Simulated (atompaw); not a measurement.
# Lanthanum: generating and testing a PAW (atompaw) potential

Do these settings give a usable potential? It is generated, then checked for scattering, ghosts and hardness.

The numbers are computed with atompaw 4.2.0.5 (PBE, scalar-relativistic, spin-unpolarised reference atom).

## (1) The design

The settings as typed:

```json
{
  "element": "lanthanum (La, Z = 57)",
  "type": "PAW",
  "frozen core": "[Kr] 4d10",
  "valence charge": "11",
  "reference configuration": "4f0 5s2 5p6 5d1 6s2 6p0",
  "partial waves": "5s (bound): rc 2.10 bohr; 6s (bound): rc 2.60 bohr; 5p (bound): rc 2.25 bohr; 6p (bound, empty): rc 2.60 bohr; 5d (bound): rc 2.60 bohr; 5d channel at 0.45 Ry: rc 2.60 bohr; 4f (bound, empty): rc 1.70 bohr; 4f channel at 4.2 Ry: rc 1.70 bohr",
  "local potential": "troulliermartins scheme with l = 4 at 0 Ry, radius 2.05 bohr",
  "core correction": "smooth core density matched at 2.50 bohr",
  "augmentation charge": "gaussian compensation charge, radius 2.15 bohr; PAW radius 2.60 bohr; waves and projectors: custom polynom vanderbiltortho"
}
```

The nodes and maxima of the atom's own shells, from an earlier all-electron run, set the scale for the radii.

All-electron outer shells of the reference configuration (PBE, scalar-relativistic, ld1.x):

| shell | level (eV) | outermost node (bohr) | outermost maximum (bohr) |
| --- | --- | --- | --- |
| 4p | -200.00 | 0.34 | 0.63 |
| 4d | -103.85 | 0.32 | 0.68 |
| 5s | -38.92 | 0.77 | 1.41 |
| 5p | -22.40 | 0.83 | 1.58 |
| 4f | -4.35 | – | 0.75 |
| 6s | -3.68 | 1.86 | 3.84 |
| 5d | -3.09 | 0.95 | 2.21 |
| 6p | -1.35 | 2.21 | 4.93 |

## (2) The generation run

The input, La.input:

```
La 57
GGA-PBE scalarrelativistic loggrid 2001 logderivrange -5 5 251
6 6 5 4 0 0
6 1 0
5 2 1
4 3 0
0 0 0
c
c
c
c
v
v
c
c
c
v
v
c
c
v
v
3
2.60 2.15 2.05 2.50
n
n
y
0.45
n
y
4.2
n
custom polynom vanderbiltortho gaussian
4 0 troulliermartins
2.10
2.60
2.25
2.60
2.60
2.60
1.70
1.70
PWSCFOUT
UPFDX 0.0125d0 UPFXMIN -7.d0 UPFZMESH 57.d0
END
```

Launch:

```
$ atompaw < La.input > La.log
```

The output, the file La (summary file):

```text
 Completed calculations for La (AE)

 Exchange-correlation type: GGA, Perdew-Burke-Ernzerhof

 Radial integration grid is logarithmic 
 r0 =   1.1779470E-04 h =   6.7142977E-03   n =      2001 rmax =   8.0000000E+01

 Scalar relativistic calculation

 AEatom converged in  34 iterations
   nz     =  57.00
   delta  =       8.186973944717E-15

 All Electron Orbital energies:         
  n  l      occupancy      energy
  1  0      2.0000000E+00 -2.8482624E+03
  2  0      2.0000000E+00 -4.5341349E+02
  3  0      2.0000000E+00 -9.6979951E+01
  4  0      2.0000000E+00 -1.9584330E+01
  5  0      2.0000000E+00 -2.8608766E+00
  6  0      2.0000000E+00 -2.7044798E-01
  2  1      6.0000000E+00 -4.0635997E+02
  3  1      6.0000000E+00 -8.1956789E+01
  4  1      6.0000000E+00 -1.4699570E+01
  5  1      6.0000000E+00 -1.6464004E+00
  6  1      0.0000000E+00 -9.9352956E-02
  3  2      1.0000000E+01 -6.0379653E+01
  4  2      1.0000000E+01 -7.6327052E+00
  5  2      1.0000000E+00 -2.2713922E-01
  4  3      0.0000000E+00 -3.1934720E-01

 Total energy
   Total                    :   -16986.57077795511213

 ---
 Completed calculations for La (SC)

 Exchange-correlation type: GGA, Perdew-Burke-Ernzerhof

 Radial integration grid is logarithmic 
 r0 =   1.1779470E-04 h =   6.7142977E-03   n =      2001 rmax =   8.0000000E+01

 Scalar relativistic calculation

 SCatom converged in   4 iterations
   nz     =  57.00
   delta  =       4.136035787363E-15

 Valence Electron Orbital energies:         
  n  l      occupancy      energy
   5  0      2.0000000E+00 -2.8608766E+00
   6  0      2.0000000E+00 -2.7044798E-01
   5  1      6.0000000E+00 -1.6464004E+00
   6  1      0.0000000E+00 -9.9352955E-02
   5  2      1.0000000E+00 -2.2713922E-01
   4  3      0.0000000E+00 -3.1934720E-01

 Total energy
   Total                    :   -16986.57077792681957
   Valence                  :     -457.86625580544967

 PAW parameters: 
       lmax =            3
         rc =    2.6056732061462515     
        irc =         1491
   rc_shape =    2.1590782274953013     
    rc_vloc =    2.0599437460563115     
    rc_core =    2.5027832826301206     
   Vloc: Norm-conserving Troullier-Martins with l= 4;e=   0.0000E+00
   Projector type: polynomial pseudization + Vanderbilt ortho.
   Gaussian compensation charge shape with gausstol =   1.0000E-04

 Number of basis functions     8
 No.   n  nodes  l      Energy         Cp coeff         Occ
  1    5    4    0   -0.2860877E+01  0.5107685E+01  0.2000000E+01
  2    6    5    0   -0.2704480E+00  0.3997577E+02  0.2000000E+01
  3    5    3    1   -0.1646400E+01  0.9456609E+01  0.6000000E+01
  4    6    4    1   -0.9935295E-01  0.1724476E+03  0.0000000E+00
  5    5    2    2   -0.2271392E+00  0.3670129E+03  0.1000000E+01
  6  999    3    2    0.4500000E+00  0.3338536E+02  0.0000000E+00
  7    4    0    3   -0.3193472E+00  0.8452058E+01  0.0000000E+00
  8  999    1    3    0.4200000E+01 -0.2695562E+00  0.0000000E+00

 Eigenvalues of overlap operator (in the basis of projectors):
    1        1.96877307E-01
    2        3.70903977E-01
    3        3.98775402E-01
    4        8.94487704E-01
    5        6.02946111E+01
    6        3.40482420E+02
    7        6.54809232E+02
    8        1.32656321E+03

 Orbital leakage outside PAW augmentation regions
   orb  is_core?  %out_of_sphere
   1 0    T           0.00
   2 0    T           0.00
   3 0    T           0.00
   4 0    T           0.00
   5 0    F           3.61
   6 0    F          91.83
   2 1    T           0.00
   3 1    T           0.00
   4 1    T           0.00
   5 1    F          10.51
   6 1    F          96.68
   3 2    T           0.00
   4 2    T           0.01
   5 2    F          54.60
   4 3    F           4.29

 Summary of PAW energies
   Total valence energy     :   -457.86627411832069
   Smooth energy            :     64.07884410263060
   One center               :   -521.94511822095126
   Smooth kinetic           :     18.27419088609167
   Vloc energy              :     -1.30022699999940
   Smooth exch-corr         :    -10.75846329651261
   One-center xc            :   -395.41728671106176

  Detected negative values for pseudo core + nhat
    which may cause trouble 
  Please try reducing rc_core and or adjusting compensation charge shape
```

Wall time 8.2 s (1 thread of Intel Xeon 6975P-C, shared host).

Partial waves on a coarse radial grid (AE all-electron, PS pseudo):

```
r (bohr)   4f AE   4f PS    6s AE    6s PS
   0.100  0.0360  0.0001   0.0452  -0.0552
   0.200  0.2072  0.0023  -0.1092  -0.1088
   0.300  0.4398  0.0111  -0.0308  -0.1593
   0.400  0.6466  0.0327   0.1042  -0.2051
   0.500  0.7945  0.0728   0.1619  -0.2450
   0.600  0.8805  0.1349   0.1322  -0.2778
   0.700  0.9155  0.2181   0.0505  -0.3026
   0.800  0.9143  0.3167  -0.0468  -0.3187
   0.900  0.8898  0.4208  -0.1351  -0.3255
   1.000  0.8514  0.5175  -0.2020  -0.3231
   1.100  0.8059  0.5945  -0.2432  -0.3114
   1.200  0.7573  0.6422  -0.2595  -0.2908
   1.300  0.7082  0.6574  -0.2540  -0.2620
   1.400  0.6598  0.6436  -0.2306  -0.2258
   1.500  0.6130  0.6101  -0.1935  -0.1831
   1.600  0.5682  0.5680  -0.1466  -0.1353
   1.700  0.5257  0.5257  -0.0933  -0.0836
   1.800  0.4857  0.4857  -0.0365  -0.0293
   1.900  0.4483  0.4483   0.0215   0.0262
   2.000  0.4135  0.4135   0.0790   0.0817
   2.100  0.3812  0.3812   0.1346   0.1358
   2.200  0.3514  0.3514   0.1873   0.1878
   2.300  0.3240  0.3240   0.2366   0.2368
   2.400  0.2987  0.2987   0.2821   0.2821
   2.500  0.2756  0.2756   0.3235   0.3235
   2.600  0.2544  0.2544   0.3608   0.3608
```

## (3) Scattering by logarithmic derivatives

Taken from the files of the generation run. The phase is arctan(r·u′/u) with u = r·R, unwrapped, with energies in Ry. A pole is an energy at which the radial function vanishes at the test radius. The pseudo phase is shifted by a multiple of π to meet the all-electron one at the reference energy. Levels narrower than the energy grid can be missing from the poles. The last column is the largest difference on the grid between −1 and +1 Ry.

| channel | radius (bohr) | reference (Ry) | poles AE | poles PS | window around the reference with phases within 0.05 rad (Ry) | largest difference near zero (rad) |
| --- | --- | --- | --- | --- | --- | --- |
| s | 2.61 | -0.27 | -2.55 | -2.55, 3.31 | below 2.7 | 0.017 |
| p | 2.61 | -0.10 | -1.04 | -1.04, 4.34 | below 1.9 | 0.002 |
| d | 2.61 | -0.23 | 1.34 | 1.34 | below 4.2 | 0.000 |
| f | 2.61 | -0.32 | -0.19, 4.47 | -0.19, 4.47 | the whole range | 0.008 |

Phases (rad) along the scan:

```
E (Ry)    s AE    s PS    d AE    d PS
 -5.00   1.347   1.346   1.388   1.388
 -4.52   1.318   1.317   1.377   1.376
 -4.04   1.266   1.266   1.363   1.363
 -3.56   1.132   1.131   1.346   1.346
 -3.08  -0.267  -0.268   1.324   1.324
 -2.60  -1.547  -1.547   1.294   1.294
 -2.12  -1.686  -1.686   1.251   1.251
 -1.64  -1.753  -1.753   1.180   1.180
 -1.16  -1.809  -1.809   1.041   1.041
 -0.68  -1.874  -1.874   0.660   0.660
 -0.20  -1.965  -1.965  -0.506  -0.506
  0.28  -2.122  -2.122  -1.229  -1.229
  0.76  -2.458  -2.464  -1.450  -1.450
  1.24  -3.225  -3.258  -1.555  -1.555
  1.72  -3.985  -4.026  -1.623  -1.623
  2.20  -4.315  -4.354  -1.679  -1.680
  2.68  -4.467  -4.516  -1.736  -1.738
  3.16  -4.553  -4.646  -1.806  -1.810
  3.64  -4.609  -7.194  -1.911  -1.922
  4.12  -4.649  -7.721  -2.109  -2.151
  4.60  -4.681  -7.784  -2.625  -2.813
```

## (4) Plane-wave convergence, by spherical Bessel functions

A separate test, outside the generator: the pseudo-atom's Hamiltonian at the reference potential is diagonalised in spherical Bessel functions j_l(qr) that vanish at 20 bohr, with q² up to the cutoff.

All-electron valence levels (Ry): 5s -2.8609, 6s -0.2704, 5p -1.6464, 6p -0.0994, 5d -0.2271, 4f -0.3193. The lowest levels of each channel (Ry) by cutoff; the last column sums, over occupied levels, occupation times the distance from the level at 400 Ry. A positive value at high cutoff is not a bound level.

```csv
cutoff (Ry),s #1,s #2,p #1,p #2,d #1,f #1,Σ f·Δε (mRy)
8,-2.8600,-0.2703,-1.6137,-0.0979,-0.2171,0.0888,208.2
10,-2.8601,-0.2703,-1.6401,-0.0991,-0.2252,0.0888,41.4
12,-2.8603,-0.2704,-1.6456,-0.0992,-0.2268,0.0888,6.7
15,-2.8606,-0.2704,-1.6461,-0.0993,-0.2270,0.0888,2.6
18,-2.8608,-0.2704,-1.6462,-0.0993,-0.2270,0.0888,1.7
21,-2.8608,-0.2704,-1.6463,-0.0993,-0.2271,0.0886,0.8
25,-2.8608,-0.2704,-1.6464,-0.0993,-0.2271,-0.0438,0.2
30,-2.8609,-0.2705,-1.6464,-0.0993,-0.2271,-0.2580,0.1
400,-2.8609,-0.2705,-1.6464,-0.0993,-0.2271,-0.3194,0.0
```

The sum stays within 10 mRy from 12 Ry and within 1 mRy from 21 Ry. The sum leaves out empty levels, which can need more. Ghost test: no level below the all-electron spectrum of its channel (s, p, d, f tested).

## (5) Results

```
                                                quantity                                               value
               cutoffs for 10 and 1 mRy, occupied levels                                     12 Ry and 21 Ry
                                            bound ghosts                                          none found
largest phase difference near zero energy, channels read                                           0.017 rad
         lowest eigenvalue of the overlap (Bessel basis)                                           0.331 (s)
        share of valence orbitals outside the PAW sphere  5s 4 %, 6s 92 %, 5p 11 %, 6p 97 %, 5d 55 %, 4f 4 %
                                                UPF file                                         not written
```

It counts as soft on the atom at that tolerance, with 12 Ry needed at the looser tolerance. That counts occupied waves only; other projectors can need more. It is free of bound ghosts as far as tested. Near zero energy the phases of the channels with partial waves agree within 0.017 rad. The pseudo core plus compensation charge is negative at some radii, so no UPF file was written.
